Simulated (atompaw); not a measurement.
# A PAW (atompaw) potential for Pa, from input to tests

Do these settings give a usable potential? It is generated, then checked for scattering, ghosts and hardness.

Method: atompaw 4.2.0.5, PBEsol, scalar-relativistic.

### Step 1. The design

Typed settings, in words:

- element: protactinium (Pa, Z = 91)
- type: PAW
- frozen core: [Xe] 4f14 5d10
- valence charge: 13
- reference configuration: 5f2 6s2 6p6 6d1 7s1.5 7p0.5
- partial waves: 6s (bound): rc 1.75 bohr; 7s (bound): rc 2.35 bohr; 6p (bound): rc 2.25 bohr; 7p (bound): rc 3.00 bohr; 6d (bound): rc 3.00 bohr; 6d channel at 1.05 Ry: rc 3.00 bohr; 5f (bound): rc 3.00 bohr; 5f channel at 1.55 Ry: rc 3.00 bohr
- local potential: troulliermartins scheme with l = 4 at 0 Ry, radius 2.60 bohr
- core correction: smooth core density matched at 2.30 bohr
- augmentation charge: sinc compensation charge, radius 2.40 bohr; PAW radius 3.00 bohr; waves and projectors: custom polynom2 7 10 vanderbiltortho

### Step 2. Generation

Pa.input reads:

```
Pa 91
GGA-PBESOL scalarrelativistic loggrid 2001 logderivrange -5 5 251
7 7 6 5 0 0
7 0 1.5
7 1 0.5
6 2 1
5 3 2
0 0 0
c
c
c
c
c
v
v
c
c
c
c
v
v
c
c
c
v
c
v
3
3.00 2.40 2.60 2.30
n
n
y
1.05
n
y
1.55
n
custom polynom2 7 10 vanderbiltortho sinc
4 0 troulliermartins
1.75
2.35
2.25
3.00
3.00
3.00
3.00
3.00
PWSCFOUT
UPFDX 0.0125d0 UPFXMIN -7.d0 UPFZMESH 91.d0
END
```

Command:

```bash
$ atompaw < Pa.input > Pa.log
```

Output in the file Pa (summary file):

```text
 Completed calculations for Pa (AE)

 Exchange-correlation type: GGA, Perdew-Burke-Ernzerhof modified (PBEsol)

 Radial integration grid is logarithmic 
 r0 =   7.6178356E-05 h =   6.9322304E-03   n =      2001 rmax =   8.0000000E+01

 Scalar relativistic calculation

 AEatom converged in  34 iterations
   nz     =  91.00
   delta  =       5.816833349425E-14

 All Electron Orbital energies:         
  n  l      occupancy      energy
  1  0      2.0000000E+00 -8.3067282E+03
  2  0      2.0000000E+00 -1.5466898E+03
  3  0      2.0000000E+00 -3.8901247E+02
  4  0      2.0000000E+00 -9.8384675E+01
  5  0      2.0000000E+00 -2.1704524E+01
  6  0      2.0000000E+00 -3.4125923E+00
  7  0      1.5000000E+00 -3.3983970E-01
  2  1      6.0000000E+00 -1.2890731E+03
  3  1      6.0000000E+00 -3.1733860E+02
  4  1      6.0000000E+00 -7.4973217E+01
  5  1      6.0000000E+00 -1.4517693E+01
  6  1      6.0000000E+00 -1.6983959E+00
  7  1      5.0000000E-01 -1.0939595E-01
  3  2      1.0000000E+01 -2.5428927E+02
  4  2      1.0000000E+01 -5.1117641E+01
  5  2      1.0000000E+01 -6.8909482E+00
  6  2      1.0000000E+00 -2.1461777E-01
  4  3      1.4000000E+01 -2.5694248E+01
  5  3      2.0000000E+00 -2.2406267E-01

 Total energy
   Total                    :   -54398.31942376522784

 ---
 Completed calculations for Pa (SC)

 Exchange-correlation type: GGA, Perdew-Burke-Ernzerhof modified (PBEsol)

 Radial integration grid is logarithmic 
 r0 =   7.6178356E-05 h =   6.9322304E-03   n =      2001 rmax =   8.0000000E+01

 Scalar relativistic calculation

 SCatom converged in   8 iterations
   nz     =  91.00
   delta  =       3.014483030789E-16

 Valence Electron Orbital energies:         
  n  l      occupancy      energy
   6  0      2.0000000E+00 -3.4125923E+00
   7  0      1.5000000E+00 -3.3983970E-01
   6  1      6.0000000E+00 -1.6983959E+00
   7  1      5.0000000E-01 -1.0939595E-01
   6  2      1.0000000E+00 -2.1461777E-01
   5  3      2.0000000E+00 -2.2406266E-01

 Total energy
   Total                    :   -54398.31942375841027
   Valence                  :     -982.20584108207902

 PAW parameters: 
       lmax =            3
         rc =    3.0133648230640806     
        irc =         1528
   rc_shape =    2.4138420384480308     
    rc_vloc =    2.6051142603703599     
    rc_core =    2.3154984147278763     
   Vloc: Norm-conserving Troullier-Martins with l= 4;e=   0.0000E+00
   Projector type: improved polynomial pseudization + Vanderbilt ortho.
   Sinc^2 compensation charge shape zeroed at   2.4138E+00

 Number of basis functions     8
 No.   n  nodes  l      Energy         Cp coeff         Occ
  1    6    5    0   -0.3412592E+01  0.9185132E+00  0.2000000E+01
  2    7    6    0   -0.3398397E+00  0.1414282E+02  0.1500000E+01
  3    6    4    1   -0.1698396E+01  0.5050779E+00  0.6000000E+01
  4    7    5    1   -0.1093959E+00  0.3591591E+02  0.5000000E+00
  5    6    3    2   -0.2146178E+00 -0.6241769E+00  0.1000000E+01
  6  999    4    2    0.1050000E+01  0.1078894E-01  0.0000000E+00
  7    5    1    3   -0.2240627E+00  0.1637778E+02  0.2000000E+01
  8  999    2    3    0.1550000E+01 -0.6481116E+01  0.0000000E+00

 Eigenvalues of overlap operator (in the basis of projectors):
    1        1.06588916E-01
    2        4.48112623E-01
    3        5.11877544E-01
    4        1.91638644E+00
    5        7.27661846E+01
    6        4.44913703E+02
    7        5.57869798E+03
    8        2.89924484E+05

 Orbital leakage outside PAW augmentation regions
   orb  is_core?  %out_of_sphere
   1 0    T           0.00
   2 0    T           0.00
   3 0    T           0.00
   4 0    T          -0.00
   5 0    T           0.00
   6 0    F           0.67
   7 0    F          78.84
   2 1    T           0.00
   3 1    T           0.00
   4 1    T           0.00
   5 1    T           0.00
   6 1    F           4.97
   7 1    F          95.19
   3 2    T           0.00
   4 2    T           0.00
   5 2    T           0.00
   6 2    F          49.37
   4 3    T           0.00
   5 3    F           6.42

 Summary of PAW energies
   Total valence energy     :   -982.20585270822494
   Smooth energy            :     11.08059379937547
   One center               :   -993.28644650760043
   Smooth kinetic           :     16.62731778923867
   Vloc energy              :    -11.21341197484559
   Smooth exch-corr         :     -9.97629668515644
   One-center xc            :   -902.00996916500264
```

Wall time 26 s (1 thread of Intel Xeon Platinum 8259CL at 2.50GHz, shared host).

Partial waves on a coarse radial grid (AE all-electron, PS pseudo):

| r (bohr) | 7p AE | 7p PS | 6d AE | 6d PS |
| --- | --- | --- | --- | --- |
| 0.115 | 0.0581 | -0.0001 | -0.0947 | 0.0001 |
| 0.231 | -0.0683 | -0.0004 | 0.1462 | 0.0008 |
| 0.346 | -0.0459 | -0.0009 | 0.1181 | 0.0026 |
| 0.462 | 0.0614 | -0.0016 | -0.0649 | 0.0061 |
| 0.577 | 0.1189 | -0.0024 | -0.2122 | 0.0118 |
| 0.692 | 0.1069 | -0.0033 | -0.2686 | 0.0203 |
| 0.808 | 0.0496 | -0.0043 | -0.2434 | 0.0323 |
| 0.923 | -0.0229 | -0.0054 | -0.1659 | 0.0478 |
| 1.038 | -0.0913 | -0.0063 | -0.0621 | 0.0675 |
| 1.154 | -0.1456 | -0.0070 | 0.0502 | 0.0920 |
| 1.269 | -0.1813 | -0.0074 | 0.1578 | 0.1210 |
| 1.385 | -0.1991 | -0.0071 | 0.2560 | 0.1550 |
| 1.500 | -0.2008 | -0.0060 | 0.3404 | 0.1935 |
| 1.615 | -0.1893 | -0.0037 | 0.4110 | 0.2362 |
| 1.731 | -0.1672 | 0.0001 | 0.4687 | 0.2829 |
| 1.846 | -0.1377 | 0.0060 | 0.5134 | 0.3317 |
| 1.962 | -0.1025 | 0.0145 | 0.5474 | 0.3819 |
| 2.077 | -0.0643 | 0.0260 | 0.5715 | 0.4308 |
| 2.192 | -0.0242 | 0.0410 | 0.5875 | 0.4766 |
| 2.308 | 0.0168 | 0.0600 | 0.5967 | 0.5170 |
| 2.423 | 0.0572 | 0.0829 | 0.6002 | 0.5490 |
| 2.538 | 0.0965 | 0.1096 | 0.5990 | 0.5710 |
| 2.654 | 0.1346 | 0.1398 | 0.5941 | 0.5823 |
| 2.769 | 0.1706 | 0.1719 | 0.5863 | 0.5830 |
| 2.885 | 0.2047 | 0.2049 | 0.5761 | 0.5758 |
| 3.000 | 0.2364 | 0.2364 | 0.5643 | 0.5643 |

### Step 3. Does it scatter like the atom?

Taken from the files of the generation run. The phase is arctan(r·u′/u) with u = r·R, unwrapped, with energies in Ry. A pole is an energy at which the radial function vanishes at the test radius. The pseudo phase is shifted by a multiple of π to meet the all-electron one at the reference energy. Levels narrower than the energy grid can be missing from the poles. The last column is the largest difference on the grid between −1 and +1 Ry.

```tsv
channel	radius (bohr)	reference (Ry)	poles AE	poles PS	window around the reference with phases within 0.05 rad (Ry)	largest difference near zero (rad)
s	3.01	-0.34	-3.34, 2.59	-3.34, 2.06, 3.62	below 2.0	0.012
p	3.01	-0.11	-1.43, 4.38	-1.43, 1.46	below 0.5	1.222
d	3.01	-0.21	0.89	0.89	below 2.9	0.000
f	3.01	-0.22	-0.08, 3.98	-0.07	below 3.5	0.023
```

Phases (rad) along the scan:

| E (Ry) | p AE | p PS | f AE | f PS |
| --- | --- | --- | --- | --- |
| -5.00 | 1.404 | 1.395 | 1.427 | 1.434 |
| -4.52 | 1.392 | 1.382 | 1.420 | 1.428 |
| -4.04 | 1.376 | 1.365 | 1.412 | 1.420 |
| -3.56 | 1.354 | 1.343 | 1.402 | 1.411 |
| -3.08 | 1.320 | 1.307 | 1.391 | 1.400 |
| -2.60 | 1.252 | 1.237 | 1.376 | 1.386 |
| -2.12 | 0.977 | 0.954 | 1.357 | 1.367 |
| -1.64 | -1.376 | -1.376 | 1.329 | 1.341 |
| -1.16 | -1.668 | -1.671 | 1.284 | 1.297 |
| -0.68 | -1.762 | -1.765 | 1.166 | 1.183 |
| -0.20 | -1.846 | -1.846 | -1.250 | -1.250 |
| 0.28 | -1.967 | -1.976 | -1.795 | -1.786 |
| 0.76 | -2.223 | -2.477 | -1.957 | -1.947 |
| 1.24 | -2.993 | -4.498 | -2.250 | -2.244 |
| 1.72 | -4.025 | -4.849 | -3.199 | -3.193 |
| 2.20 | -4.388 | -5.026 | -4.186 | -4.152 |
| 2.68 | -4.531 | -5.251 | -4.481 | -4.441 |
| 3.16 | -4.608 | -5.690 | -4.603 | -4.558 |
| 3.64 | -4.658 | -6.502 | -4.675 | -4.622 |
| 4.12 | -4.695 | -7.121 | -4.726 | -4.663 |
| 4.60 | -4.726 | -7.398 | -4.772 | -4.692 |

### Step 4. Cutoff and ghost test in a Bessel basis

A separate test, outside the generator: the pseudo-atom's Hamiltonian at the reference potential is diagonalised in spherical Bessel functions j_l(qr) that vanish at 20 bohr, with q² up to the cutoff.

All-electron valence levels (Ry): 6s -3.4126, 7s -0.3398, 6p -1.6984, 7p -0.1094, 6d -0.2146, 5f -0.2241. The lowest levels of each channel (Ry) by cutoff; the last column sums, over occupied levels, occupation times the distance from the level at 400 Ry. A positive value at high cutoff is not a bound level.

| cutoff (Ry) | s #1 | s #2 | p #1 | p #2 | d #1 | f #1 | Σ f·Δε (mRy) |
| --- | --- | --- | --- | --- | --- | --- | --- |
| 8 | -3.3936 | -0.3364 | -1.6887 | -0.1079 | -0.2024 | -0.2021 | 158.1 |
| 12 | -3.4029 | -0.3391 | -1.6960 | -0.1090 | -0.2126 | -0.2134 | 58.5 |
| 15 | -3.4081 | -0.3396 | -1.6969 | -0.1091 | -0.2129 | -0.2211 | 25.9 |
| 21 | -3.4124 | -0.3397 | -1.6982 | -0.1093 | -0.2140 | -0.2223 | 5.8 |
| 25 | -3.4124 | -0.3398 | -1.6984 | -0.1093 | -0.2142 | -0.2232 | 2.9 |
| 35 | -3.4125 | -0.3398 | -1.6984 | -0.1093 | -0.2145 | -0.2237 | 1.2 |
| 40 | -3.4126 | -0.3398 | -1.6984 | -0.1093 | -0.2145 | -0.2238 | 0.8 |
| 50 | -3.4126 | -0.3398 | -1.6984 | -0.1094 | -0.2146 | -0.2239 | 0.4 |
| 400 | -3.4126 | -0.3398 | -1.6984 | -0.1094 | -0.2146 | -0.2241 | 0.0 |

The sum stays within 10 mRy from 21 Ry and within 1 mRy from 40 Ry. The sum leaves out empty levels, which can need more. Ghost test: no level below the all-electron spectrum of its channel (s, p, d, f tested).

### Step 5. Results

```
                                                quantity                                              value
               cutoffs for 10 and 1 mRy, occupied levels                                    21 Ry and 40 Ry
                                            bound ghosts                                         none found
largest phase difference near zero energy, channels read                                          1.222 rad
         lowest eigenvalue of the overlap (Bessel basis)                                          0.393 (p)
        share of valence orbitals outside the PAW sphere  6s 1 %, 7s 79 %, 6p 5 %, 7p 95 %, 6d 49 %, 5f 6 %
                                                UPF file                                            written
```

**Reading.** The potential is soft on the atom at that tolerance: the looser tolerance needs 21 Ry. It is free of bound ghosts as far as tested. Of the channels read, p scatters worst near zero energy, by up to 1.22 rad. In the p channel the atom's pole at 4.38 Ry sits lower, at 1.46 Ry, in the pseudo curve.
